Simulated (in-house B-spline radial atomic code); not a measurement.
# Sc: density, ELF and screening along the radius

Aim: the shell structure of Sc in the radial density, the electron localisation function and the screened nuclear charge, under several settings.

The numbers are computed with in-house B-spline radial atomic code version 1 (several methods, spin-polarised, as named in each step; spherical all-electron atom at the radial basis limit), except any that are marked as measured or tabulated.

### 1 Starting point

| Property | Result |
| --- | --- |
| element | scandium (Z = 21) |
| charge | 0 |
| electrons | 21 |
| configuration | [Ar] 3d1 4s2 |
| nucleus | point (non-relativistic runs) or finite (X2C runs) |

Outer shells as boxes (Hund's rule):

[Ar] 3d1 4s2
```
[Ar] core
3d [↑ ][  ][  ][  ][  ]
4s [↑↓]
```

Where spins are not typed, each open shell is filled with up spins first.

### 2 LDA (VWN5), non-rel.

Settings, as recorded:

```ini
Z = 21
electrons = 21.0
configuration = [Ar] 3d1 4s2
hamiltonian = nr
method = lda,vwn
spin_polarised = True
```

Launch:

```console
python run_scf.py task.json out
```

One command runs all members of the session, one after another, from task.json.

From the run's result record (rounded, not every field):

```text
status: converged
scf [iteration, energy, orbital gradient]:
  - [1, -755.959604021, 0.238]
  - [2, -757.068834046, 0.202]
  - [3, -758.620118196, 0.0283]
  - [4, -758.683089338, 0.00761]
  - [5, -758.684874358, 0.00197]
  - [6, -758.685130425, 0.00162]
  - [7, -758.685245433, 0.000173]
  - [8, -758.685247534, 9.72e-06]
  - [9, -758.685247537, 1.11e-06]
  - [10, -758.685247537, 4.48e-08]
energy [hartree]: {"total": -758.685247537, "kinetic": 757.532112075, "nuclear": -1797.90773771, "coulomb": 318.60573524, "xc": -36.9153571397}
orbitals [hartree, bohr; first row names the columns]:
  - ["name", "occ", "eps", "<r>", "<r^2>", "<1/r>", "r_max", "density_at_nucleus", "spin_orbit_zeta"]
  - ["1s up", 1.0, -160.18136, 0.073752, 0.0073005, 20.487, 0.048462, 2805.2, "-"]
  - ["1s down", 1.0, -160.18146, 0.073752, 0.0073005, 20.487, 0.048462, 2805.2, "-"]
  - ["2s up", 1.0, -17.207841, 0.34723, 0.14262, 4.2363, 0.28663, 237.31, "-"]
  - ["2s down", 1.0, -17.199024, 0.3471, 0.14251, 4.2378, 0.28659, 237.48, "-"]
  - ["2p up", 3.0, -14.240439, 0.30918, 0.11807, 4.1771, 0.23317, "-", 0.1105]
  - ["2p down", 3.0, -14.233578, 0.30903, 0.11795, 4.1786, 0.23312, "-", 0.11058]
  - ["3s up", 1.0, -1.9995532, 1.084, 1.3574, 1.2956, 0.93239, 32.022, "-"]
  - ["3s down", 1.0, -1.9720027, 1.084, 1.3577, 1.2954, 0.93224, 32.007, "-"]
  - ["3p up", 3.0, -1.2443576, 1.1724, 1.6234, 1.172, 0.96854, "-", 0.012282]
  - ["3p down", 3.0, -1.2169707, 1.173, 1.6256, 1.1716, 0.96837, "-", 0.01227]
  - ["3d up", 1.0, -0.14113762, 1.8076, 4.4432, 0.77595, 1.0891, "-", 0.00044277]
  - ["4s up", 1.0, -0.16096247, 3.669, 15.493, 0.35531, 3.0607, 2.5975, "-"]
  - ["4s down", 1.0, -0.15088193, 3.7586, 16.277, 0.34573, 3.1228, 2.4114, "-"]
sum_r [bohr^k]: {"-1": 85.61465, "1": 21.13581, "2": 49.68314}
density_at_nucleus [bohr^-3]: 6154.169
spin_density_at_nucleus [bohr^-3]: 0.0255407
mass_velocity [hartree]: -14.27186
darwin [hartree]: 10.81034
radius_at_0.001 [bohr]: 4.957
radius_enclosing_fraction [bohr]: {"0.5": 0.6287, "0.9": 2.366, "0.99": 5.591}
slater [hartree]:
  F0(3d up,3d up): 0.52385
  F2(3d up,3d up): 0.23046
  F4(3d up,3d up): 0.14125
  F0(3d up,4s up): 0.30177
  G2(3d up,4s up): 0.057607
  F0(3d up,4s down): 0.29584
  F0(4s up,4s up): 0.24611
  F0(4s up,4s down): 0.24316
  F0(4s down,4s down): 0.24031
```

It took 0.52 s on 1 thread, shared host.

radius_at_0.001 is where the density falls to 0.001 electrons per bohr³.

The record's radial tables, every 2nd point:

| r (bohr) | 4πr²n (1/bohr) | ELF | screened charge r·V (e) | reduced gradient s | 4πr²(n↑−n↓) |
| --- | --- | --- | --- | --- | --- |
| 0.0109 | 5.817 | 0.9996 | 20.08 | 0.4299 | 0.00002 |
| 0.0163 | 10.38 | 0.9992 | 19.64 | 0.4620 | 0.00003 |
| 0.0244 | 16.61 | 0.9980 | 19.03 | 0.5134 | 0.00002 |
| 0.0367 | 22.66 | 0.9919 | 18.17 | 0.5971 | -0.00008 |
| 0.0550 | 24.58 | 0.9423 | 17.07 | 0.7209 | -0.0004557 |
| 0.0826 | 20.88 | 0.5700 | 15.67 | 0.8077 | -0.001326 |
| 0.124 | 18.40 | 0.2632 | 13.92 | 0.5126 | -0.001759 |
| 0.186 | 23.66 | 0.6187 | 11.79 | 0.2995 | 0.004941 |
| 0.279 | 25.06 | 0.8478 | 9.482 | 0.5128 | 0.04079 |
| 0.418 | 13.44 | 0.5531 | 7.357 | 0.9220 | 0.1456 |
| 0.628 | 6.997 | 0.1515 | 5.305 | 0.4097 | 0.3391 |
| 0.942 | 8.925 | 0.8182 | 3.228 | 0.3809 | 0.5077 |
| 1.41 | 5.245 | 0.7322 | 1.702 | 0.8735 | 0.4729 |
| 2.12 | 1.497 | 0.1410 | 0.8608 | 1.222 | 0.2920 |
| 3.18 | 0.7981 | 0.4833 | 0.3424 | 0.8425 | 0.1142 |
| 4.77 | 0.3526 | 0.9180 | 0.07122 | 1.673 | 0.01377 |
| 7.16 | 0.04674 | 0.8181 | 0.005135 | 4.781 | -0.001708 |
| 10.7 | 0.001228 | 0.08910 | 0.00008 | 21.49 | -0.0001364 |

### 3 PBE, non-rel.

Settings, as recorded:

```ini
Z = 21
electrons = 21.0
configuration = [Ar] 3d1 4s2
hamiltonian = nr
method = pbe,pbe
spin_polarised = True
```

Main fields:

```text
status: converged
iterations: 10
energy [hartree]: {"total": -760.390886454, "kinetic": 759.666822287, "nuclear": -1800.14160627, "coulomb": 318.747408287, "xc": -38.6635107597}
orbitals [hartree, bohr; first row names the columns]:
  - ["name", "occ", "eps", "<r>"]
  - ["1s up", 1.0, -160.62077, 0.073598]
  - ["1s down", 1.0, -160.62099, 0.073598]
  - ["2s up", 1.0, -17.256165, 0.34612]
  - ["2s down", 1.0, -17.248277, 0.346]
  - ["2p up", 3.0, -14.248214, 0.30865]
  - ["2p down", 3.0, -14.242167, 0.30851]
  - ["3s up", 1.0, -2.0116539, 1.0818]
  - ["3s down", 1.0, -1.9826464, 1.0815]
  - ["3p up", 3.0, -1.2466622, 1.1705]
  - ["3p down", 3.0, -1.2176368, 1.1708]
  - ["3d up", 1.0, -0.13419009, 1.8175]
  - ["4s up", 1.0, -0.15674207, 3.7074]
  - ["4s down", 1.0, -0.14712226, 3.7903]
sum_r [bohr^k]: {"-1": 85.72103, "1": 21.19336, "2": 50.25586}
```

It took 0.22 s on 1 thread, shared host.

Fields along the radius, from the same record (one point in 4):

| r (bohr) | 4πr²n (1/bohr) | ELF | screened charge r·V (e) | reduced gradient s | 4πr²(n↑−n↓) |
| --- | --- | --- | --- | --- | --- |
| 0.0109 | 5.847 | 0.9996 | 20.08 | 0.4299 | -0.00001 |
| 0.0245 | 16.74 | 0.9980 | 19.02 | 0.5144 | -0.00007 |
| 0.0552 | 24.60 | 0.9412 | 17.05 | 0.7235 | -0.0006162 |
| 0.124 | 18.37 | 0.2618 | 13.92 | 0.5117 | -0.002308 |
| 0.280 | 25.07 | 0.8490 | 9.459 | 0.5162 | 0.04015 |
| 0.631 | 6.945 | 0.1526 | 5.282 | 0.3938 | 0.3345 |
| 1.42 | 5.158 | 0.7273 | 1.686 | 0.8919 | 0.4759 |
| 3.20 | 0.7907 | 0.4968 | 0.3448 | 0.8120 | 0.1117 |
| 7.21 | 0.04680 | 0.8084 | 0.005337 | 4.689 | -0.001267 |

### 4 Hartree-Fock, non-rel.

Settings, as recorded:

```ini
Z = 21
electrons = 21.0
configuration = [Ar] 3d1 4s2
hamiltonian = nr
method = hf
spin_polarised = True
```

Main fields:

```text
status: converged
iterations: 12
energy [hartree]: {"total": -759.735894506, "kinetic": 759.735894729, "nuclear": -1799.8868887, "coulomb": 318.168881432, "exact_exchange": -37.7537819712}
orbitals [hartree, bohr; first row names the columns]:
  - ["name", "occ", "eps", "<r>"]
  - ["1s up", 1.0, -165.89977, 0.073535]
  - ["1s down", 1.0, -165.90044, 0.073535]
  - ["2s up", 1.0, -19.087112, 0.34328]
  - ["2s down", 1.0, -19.074607, 0.34308]
  - ["2p up", 3.0, -15.674544, 0.30722]
  - ["2p down", 3.0, -15.662421, 0.30692]
  - ["3s up", 1.0, -2.5950158, 1.08]
  - ["3s down", 1.0, -2.540021, 1.0788]
  - ["3p up", 3.0, -1.6087098, 1.175]
  - ["3p down", 3.0, -1.5407372, 1.1737]
  - ["3d up", 1.0, -0.34408225, 1.6762]
  - ["4s up", 1.0, -0.2165673, 3.894]
  - ["4s down", 1.0, -0.20394742, 4.0281]
sum_r [bohr^k]: {"-1": 85.7089, "1": 21.47896, "2": 53.20045}
```

Run time: 0.37 s. Hardware: 1 thread, shared host.

Fields along the radius, from the same record (one point in 4):

| r (bohr) | 4πr²n (1/bohr) | ELF | screened charge r·V (e) | reduced gradient s | 4πr²(n↑−n↓) |
| --- | --- | --- | --- | --- | --- |
| 0.0111 | 6.010 | 0.9996 | 20.06 | 0.4303 | -0.00003 |
| 0.0250 | 17.08 | 0.9980 | 18.98 | 0.5168 | -0.0001372 |
| 0.0567 | 24.52 | 0.9331 | 16.97 | 0.7333 | -0.001082 |
| 0.128 | 18.47 | 0.2652 | 13.77 | 0.4753 | -0.004713 |
| 0.291 | 24.48 | 0.8527 | 9.249 | 0.5479 | 0.04408 |
| 0.658 | 6.986 | 0.1905 | 5.079 | 0.3045 | 0.3641 |
| 1.49 | 4.598 | 0.6840 | 1.574 | 0.9590 | 0.4978 |
| 3.37 | 0.6942 | 0.5643 | 0.3327 | 0.8369 | 0.08087 |
| 7.64 | 0.04389 | 0.9855 | 0.005298 | 4.664 | -0.004388 |

### 5 LDA (VWN5), X2C

Settings, as recorded:

```ini
Z = 21
electrons = 21.0
configuration = [Ar] 3d1 4s2
hamiltonian = x2c
method = lda,vwn
spin_polarised = True
nucleus = fermi
rms_radius = 3.5459
mass_number = 45
atomic_mass = 44.955907051
speed_of_light = 137.035999084
```

Main fields:

```text
status: converged
iterations: 10
energy [hartree]: {"total": -762.225926601, "kinetic": 768.312882994, "nuclear": -1813.43731632, "coulomb": 320.075128391, "xc": -37.1766216643}
orbitals [hartree, bohr; first row names the columns]:
  - ["name", "occ", "eps", "<r>"]
  - ["1s up", 1.0, -161.03846, 0.072949]
  - ["1s down", 1.0, -161.03857, 0.072949]
  - ["2s up", 1.0, -17.372607, 0.34453]
  - ["2s down", 1.0, -17.364099, 0.3444]
  - ["2p up", 3.0, -14.252469, 0.30823]
  - ["2p down", 3.0, -14.245778, 0.30809]
  - ["3s up", 1.0, -2.0209881, 1.0773]
  - ["3s down", 1.0, -1.9937511, 1.0773]
  - ["3p up", 3.0, -1.244322, 1.1708]
  - ["3p down", 3.0, -1.2172105, 1.1712]
  - ["3d up", 1.0, -0.13608633, 1.8279]
  - ["4s up", 1.0, -0.16221876, 3.6489]
  - ["4s down", 1.0, -0.15188617, 3.7383]
sum_r [bohr^k]: {"-1": 86.77122, "1": 21.07964, "2": 49.39134}
```

Wall time 0.34 s (1 thread, shared host).

The record's radial tables, every 4th point:

| r (bohr) | 4πr²n (1/bohr) | ELF | screened charge r·V (e) | reduced gradient s | 4πr²(n↑−n↓) |
| --- | --- | --- | --- | --- | --- |
| 0.0108 | 6.196 | 0.9996 | 20.08 | 0.4769 | 0.00002 |
| 0.0244 | 17.17 | 0.9980 | 19.01 | 0.5307 | 0.00003 |
| 0.0549 | 24.65 | 0.9393 | 17.05 | 0.7291 | -0.0004780 |
| 0.124 | 18.45 | 0.2641 | 13.90 | 0.5041 | -0.001863 |
| 0.278 | 25.11 | 0.8482 | 9.483 | 0.5143 | 0.03940 |
| 0.625 | 7.003 | 0.1508 | 5.319 | 0.4133 | 0.3301 |
| 1.41 | 5.215 | 0.7273 | 1.699 | 0.8762 | 0.4695 |
| 3.17 | 0.8052 | 0.4832 | 0.3419 | 0.8461 | 0.1177 |
| 7.12 | 0.04741 | 0.7851 | 0.005182 | 4.758 | -0.001499 |

### 6 The runs side by side

| run | total energy (hartree) | highest level (eV) | radius holding 50 / 90 / 99 % (bohr) | radius at n = 0.001 (bohr) | ELF minima on the full grid (bohr) |
| --- | --- | --- | --- | --- | --- |
| LDA (VWN5), non-rel. | -758.6852 | -3.841 | 0.629 / 2.37 / 5.59 | 4.96 | 0.12, 0.63, 2.1 |
| PBE, non-rel. | -760.3909 | -3.651 | 0.629 / 2.37 / 5.63 | 4.97 | 0.12, 0.63, 2.1 |
| Hartree-Fock, non-rel. | -759.7359 | -5.550 | 0.630 / 2.37 / 5.95 | 5.04 | 0.13, 0.54, 2.2 |
| LDA (VWN5), X2C | -762.2259 | -3.703 | 0.627 / 2.36 / 5.57 | 4.95 | 0.12, 0.62, 2.1 |

What this shows: In the first run ELF has 3 minima on the grid, which mark the borders between shells. On the record's full grid the screened charge (r times the electrostatic potential) falls from 20.9 near the nucleus to 0.00 at 13 bohr; far out it tends to the net charge, 0. The radius that holds 99 % of the electrons runs from 5.57 bohr (LDA (VWN5), X2C) to 5.95 bohr (Hartree-Fock, non-rel.). The grid is coarse (about 23 % a step), so the places of minima are rough. For X2C runs ELF uses the non-relativistic kinetic energy density, and the fields carry no picture-change correction.

Members of this set that are not shown: 5 used exact exchange with fractional occupations of an open shell, which is unsound here.
